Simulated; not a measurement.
# TaN: one candidate of a structure search, part 2 of 2

The task: take a trial cell of TaN to zero force and stress.

DFT PBE, scalar-relativistic, plane waves, PAW.

### 5 Spin check on a coarse mesh

input.yaml reads:

```yaml
crystal:
  lattice:
    - [-2.7106921111, 2.7106921111, 1.9999382158]
    - [2.7106921111, -2.7106921111, 1.9999382158]
    - [2.7106921111, 2.7106921111, -1.9999382158]
  atoms:
    - { symbol: Ta, position: [0.75, 0.25, 0.5], spin: 1.0 }
    - { symbol: Ta, position: [0.0, 0.0, 0.0], spin: 1.0 }
    - { symbol: "N", position: [0.5, 0.5, 0.0] }
    - { symbol: "N", position: [0.25, 0.75, 0.5] }
basis:
  ecutwfc: 420
kpoints:
  mp_grid: { grid: [6, 6, 6] }
hamiltonian:
  xc: pbe
scf:
  occupations: { method: gaussian, width: 0.1 }
  lower_state_search: "off"
output:
  forces: true
  stress: true
  eigenvalues: true
  populations: true
magnetization:
  spin_polarized: true
```

The run is started by

```console
> dft run input.yaml --threads 1 --pin off --max-ram 2560MiB --backend cpu --events-out ev --progress --plain --runs-dir out
```

What it wrote (excerpt; [...] marks lines left out):

```text
[...]
SCF converged after 16 iterations
Magnetization: 0.0000 μB (18.0000 up, 18.0000 down)
Absolute magnetization: 0.0000 μB (∫|ρ↑−ρ↓|, with the PAW one-centre terms)
Spin contamination: 0.0000 ħ² per cell (⟨S²⟩ above its minimum at these occupations)
[...]
        0.000000       0.043130      -0.000000
       -0.000000      -0.000000      -0.083761
  P = ⅓ Tr σ = 0.0008 GPa (0.008 kbar)
--- Band table (eV; the first three rows and the last of 60) ---
[... band rows left out ...]
[...]
--- Löwdin populations: 4 sites ---
  site symbol       q [e]    m [muB]
     0     Ta     12.2550     0.0000
     1     Ta     12.2550     0.0000
     2      N      5.6677     0.0000
     3      N      5.6677     0.0000
  spilling = 0.004295 (of n_electrons = 36.000000)
```

Run time: 6.8 s. Hardware: 1 thread of AMD EPYC 7B13 (Zen 3), shared host; peak memory 0.42 GiB.

Per atom:

```tsv
atom	Löwdin electrons
Ta1	12.25
Ta2	12.25
N3	5.67
N4	5.67
```

The Löwdin counts miss 0.16 of the 36 electrons, which the atomic orbitals do not span, so they are no charges.

The same cell is solved with trial moments on Ta. The largest site moment that stays is 0.00 μB and the cell's total 0.00 μB. The workflow keeps spin only above 0.25 μB on a site, so the next run goes without spin.

### 6 Relaxation on the finer mesh

The end of the coarse run is made exact in the group found at a tolerance of 0.06 Å and reduced to its primitive cell.

input.yaml reads:

```yaml
crystal:
  lattice:
    - [-2.7106921111, 2.7106921111, 1.9999382158]
    - [2.7106921111, -2.7106921111, 1.9999382158]
    - [2.7106921111, 2.7106921111, -1.9999382158]
  atoms:
    - { symbol: Ta, position: [0.75, 0.25, 0.5] }
    - { symbol: Ta, position: [0.0, 0.0, 0.0] }
    - { symbol: "N", position: [0.5, 0.5, 0.0] }
    - { symbol: "N", position: [0.25, 0.75, 0.5] }
basis:
  ecutwfc: 420
kpoints:
  mp_grid: { grid: [14, 14, 14] }
hamiltonian:
  xc: pbe
scf:
  occupations: { method: gaussian, width: 0.1 }
output:
  forces: true
  stress: true
  eigenvalues: true
relax:
  adjacent_minimum: "off"
  f_tol: 0.01
  max_steps: 80
  cell: { stress_tol: 0.05 }
```

The run is started by

```console
> dft run input.yaml --threads 1 --pin off --max-ram 2560MiB --backend cpu --events-out ev --progress --plain --runs-dir out
```

What it wrote (excerpt; [...] marks lines left out):

```text
Warning: RAYON_NUM_THREADS=1 ignored (pool sized by the plan → 1); use --threads N
[...]
[... 4 set-up lines as earlier in the session ...]
[...]
Crystal: 4 atoms, lattice volume = 58.781 Å³
[...]
  cell:  # Å, volume = 58.7271 Å³
    - [-2.7094830129941316, 2.7094830129941316, 1.9998886450476354]
    - [2.7094830129941316, -2.7094830129941316, 1.9998886450476354]
    - [2.7094830129941316, 2.7094830129941316, -1.9998886450476354]
  atoms:
    - { symbol: Ta, position: [0.75, 0.25, 0.5] }
    - { symbol: Ta, position: [-2.87929909327622e-35, -2.907052757421462e-35, -9.713782450834699e-36] }
    - { symbol: N, position: [0.5, 0.5, 4.6571214867148045e-35] }
    - { symbol: N, position: [0.25, 0.75, 0.5] }
```

Run time: 51 s. Hardware: 1 thread of AMD EPYC 7B13 (Zen 3), shared host; peak memory 0.6 GiB.

Relaxation path:

| step | energy from step 1 (eV/cell) | largest force component (eV/Å) | pressure (GPa) | volume (Å³) |
| --- | --- | --- | --- | --- |
| 1 | 0.0000 | 0.0000 | -0.10 | 58.78 |
| 2 | -0.0003 | 0.0000 | 0.16 | 58.65 |
| 3 | -0.0001 | 0.0000 | 0.00 | 58.73 |
| 4 | 0.0000 | 0.0000 | 0.00 | 58.73 |

Step 1 is the start. Step 4 repeats the geometry before it on a plane-wave basis chosen anew for that cell, so its energy need not be comparable with the rows above. Step 2 was tried and not accepted.

Lengths and angles in the start's conventional setting:

|  | before | after | change |
| --- | --- | --- | --- |
| a (Å) | 5.421 | 5.419 | 0.0 % |
| b (Å) | 5.421 | 5.419 | 0.0 % |
| c (Å) | 4.000 | 4.000 | 0.0 % |
| volume (Å³/atom) | 14.70 | 14.68 | -0.1 % |
| shortest distance (Å) | 2.000 | 2.000 | 0.0 % |
| space group (0.01 Å) | I4_1/amd | I4_1/amd | same |

Forces and stress were held to the start's 16 operations: a distortion of lower symmetry was not tested.

### 7 What came out

The summary covers parts 1 to 2. Changes of volume or cell count from the first structure of part 1.

| quantity | value |
| --- | --- |
| symmetry at the end (tolerance 0.05 Å) | space group I4_1/amd (No. 141) |
| conventional cell | a = 5.419 Å, b = 5.419 Å, c = 4.000 Å, α = 90.00°, β = 90.00°, γ = 90.00° |
| volume | 14.68 Å³/atom |
| energy over the elements (uncorrected; H, N, O, F and Cl as molecules) | +0.55 eV/atom |
| gap on the mesh | none (metal) |

**Reading.** The space group I4_1/amd (No. 141) is kept, and the volume per atom grows by 33.8 % from the first guess. The formation energy is positive, so the separate elements lie lower. No finished test with a distortion of lower symmetry is shown, so the end may be a saddle point. Spin-orbit coupling is left out for Ta. Other magnetic orders were not searched.
